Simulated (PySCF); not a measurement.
# C5H8OS (tetrahydrothiopyran-4-one) at 6 levels

Wanted: a comparison of 6 runs (BHLYP/6-31G*, BLYP/6-31G*, CAM-B3LYP/6-31G*, M06-2X/6-31G*, PBE/6-31G*, TPSS/6-31G*) of C5H8OS (tetrahydrothiopyran-4-one). The job is set up through a Python script.

Program for the calculation: PySCF 2.14.0.

## 1. The molecule

C5H8OS: 15 atoms, total charge 0, spin state singlet. SMILES: `O=C1CCSCC1`. The shape is that of a GFN2-xTB optimisation. This is a higher conformer, about 10 kJ/mol above the lowest found by a separate search.

Bond lengths: O1–C2 1.204 Å, C2–C3 1.513 Å, C3–C4 1.518 Å, C4–S5 1.829 Å, S5–C6 1.829 Å, C2–C7 1.513 Å, C6–C7 1.518 Å, C3–H8 1.093 Å, C3–H9 1.095 Å, C4–H10 1.089 Å, C4–H11 1.091 Å, C6–H12 1.091 Å, C6–H13 1.089 Å, C7–H14 1.093 Å, C7–H15 1.094 Å. Some angles: O1–C2–C3 122.6°, O1–C2–C7 122.6°, C3–C2–C7 114.8°, C2–C3–C4 112.7°, C3–C4–S5 112.0°, C4–S5–C6 99.3°, S5–C6–C7 112.2°, C2–C7–C6 112.8°, C2–C3–H8 108.7°, C2–C3–H9 107.7°.

## 2. A single-point energy at BHLYP/6-31G(d) (spherical functions) (run 1)

job.py

```python
from pyscf import gto, dft

molecule = gto.M(
    atom='''
O       -2.316770      -0.268950      -0.904080
C       -1.201600      -0.140430      -0.469970
C       -0.173970      -1.249750      -0.519900
C        0.746520      -1.249350       0.687220
S        1.846740       0.211000       0.708880
C        0.745820       1.424060      -0.104650
C       -0.720050       1.143010       0.170950
H       -0.694310      -2.206870      -0.602330
H        0.414350      -1.117370      -1.433440
H        1.410620      -2.112470       0.673000
H        0.175030      -1.261270       1.616540
H        0.952850       1.407700      -1.175850
H        1.038900       2.394660       0.293700
H       -1.339010       1.968090      -0.189340
H       -0.885120       1.057940       1.249270
''',
    max_memory=1860,
    charge=0,
    verbose=4,
    basis='6-31g*',
)

calc0 = dft.RKS(molecule)
calc0.xc = 'bhandhlyp'
calc0.grids.level = 5
calc0.conv_tol = 1e-10
calc0.kernel()
if not calc0.converged:
    calc0 = calc0.newton().run(calc0.mo_coeff, calc0.mo_occ)

etot = calc0.e_tot
print('Final energy', etot)
```

Started as:

```
$ OMP_NUM_THREADS=1 python job.py
```

Log:

```text
PySCF version 2.14.0

[... 85 lines left out ...]
converged SCF energy = -668.571776428053
Final energy -668.571776428053
```

It took 54 s on 1 thread of Intel Xeon at 2.70GHz, shared host; peak memory 0.68 GiB.

## 3. The energy at BLYP/6-31G(d) (spherical functions) (run 2)

mol.xyz

```xyz
15
C5H8OS
O     -2.316770    -0.268950    -0.904080
C     -1.201600    -0.140430    -0.469970
C     -0.173970    -1.249750    -0.519900
C      0.746520    -1.249350     0.687220
S      1.846740     0.211000     0.708880
C      0.745820     1.424060    -0.104650
C     -0.720050     1.143010     0.170950
H     -0.694310    -2.206870    -0.602330
H      0.414350    -1.117370    -1.433440
H      1.410620    -2.112470     0.673000
H      0.175030    -1.261270     1.616540
H      0.952850     1.407700    -1.175850
H      1.038900     2.394660     0.293700
H     -1.339010     1.968090    -0.189340
H     -0.885120     1.057940     1.249270
```

run.py

```python
from pyscf import gto, dft

mol = gto.M(
    atom='mol.xyz',
    verbose=4,
    basis='6-31g*',
    spin=0,
    max_memory=1860,
)

myscf = dft.RKS(mol)
myscf.xc = 'blyp'
myscf.conv_tol = 1e-10
myscf.grids.level = 5
myscf.kernel()
if not myscf.converged:
    myscf = myscf.newton().run(myscf.mo_coeff, myscf.mo_occ)

e_final = myscf.e_tot
print('Final energy', e_final)
```

Started as:

```
$ OMP_NUM_THREADS=1 python run.py
```

Log:

```text
PySCF version 2.14.0

[... 89 lines left out ...]
converged SCF energy = -668.598499554404
Final energy -668.5984995544045
```

Run time: 60 s. Hardware: 1 thread of Intel Xeon at 2.70GHz, shared host; peak memory 0.68 GiB.

Runs 3 to 5 aren't shown in full; the table further down has their settings and results.

## 4. A single-point energy at TPSS/6-31G(d) (spherical functions) (run 6)

mol.xyz is that of step 3.

run.py

```python
from pyscf import gto, dft

mol = gto.M(
    atom='mol.xyz',
    max_memory=1860,
    verbose=3,
    basis='6-31g*',
)

mf = dft.RKS(mol, xc='tpss')
mf.grids.level = 5
mf.conv_tol = 1e-10
mf.kernel()
if not mf.converged:
    mf = mf.newton().run(mf.mo_coeff, mf.mo_occ)

energy = mf.e_tot
print('E = %.10f Eh' % energy)
```

Started as:

```
$ OMP_NUM_THREADS=1 python run.py
```

Log:

```text
converged SCF energy = -668.80034272248
E = -668.8003427225 Eh
```

It took 92 s on 1 thread of Intel Xeon at 2.70GHz, shared host; peak memory 0.74 GiB.

## 5. All runs side by side

```tsv
run	level	energy (Eh)	dipole moment (D)	HOMO energy (eV)	LUMO energy (eV)	wall time
1	BHLYP/6-31G* (spherical functions)	-668.571776	1.07	-7.55	0.97	54 s
2	BLYP/6-31G* (spherical functions)	-668.598500	0.79	-4.92	-1.26	60 s
3	CAM-B3LYP/6-31G* (spherical functions)	-668.600149	0.94	-7.73	0.99	2.1 min
4	M06-2X/6-31G* (spherical functions)	-668.592228	0.94	-7.61	0.74	95 s
5	PBE/6-31G* (spherical functions)	-668.218088	0.73	-5.09	-1.44	50 s
6	TPSS/6-31G* (spherical functions)	-668.800343	0.74	-5.24	-1.32	92 s
```

## 6. Results

| quantity | value |
| --- | --- |
| run 6: total energy | -668.80034 Eh |
| run 6: dipole moment | 0.74 D |
| run 6: HOMO energy | -5.24 eV |
| run 6: LUMO energy | -1.32 eV |
| run 6: HOMO–LUMO gap | 3.92 eV |

In words: The dipole moment (its size) runs from 0.73 D (PBE/6-31G*) to 1.07 D (BHLYP/6-31G*). The HOMO–LUMO gap runs from 3.65 eV (PBE/6-31G*) to 8.72 eV (CAM-B3LYP/6-31G*). Totals of different functionals can't be ranked against each other. All runs together took 8 min, the longest 2.1 min.
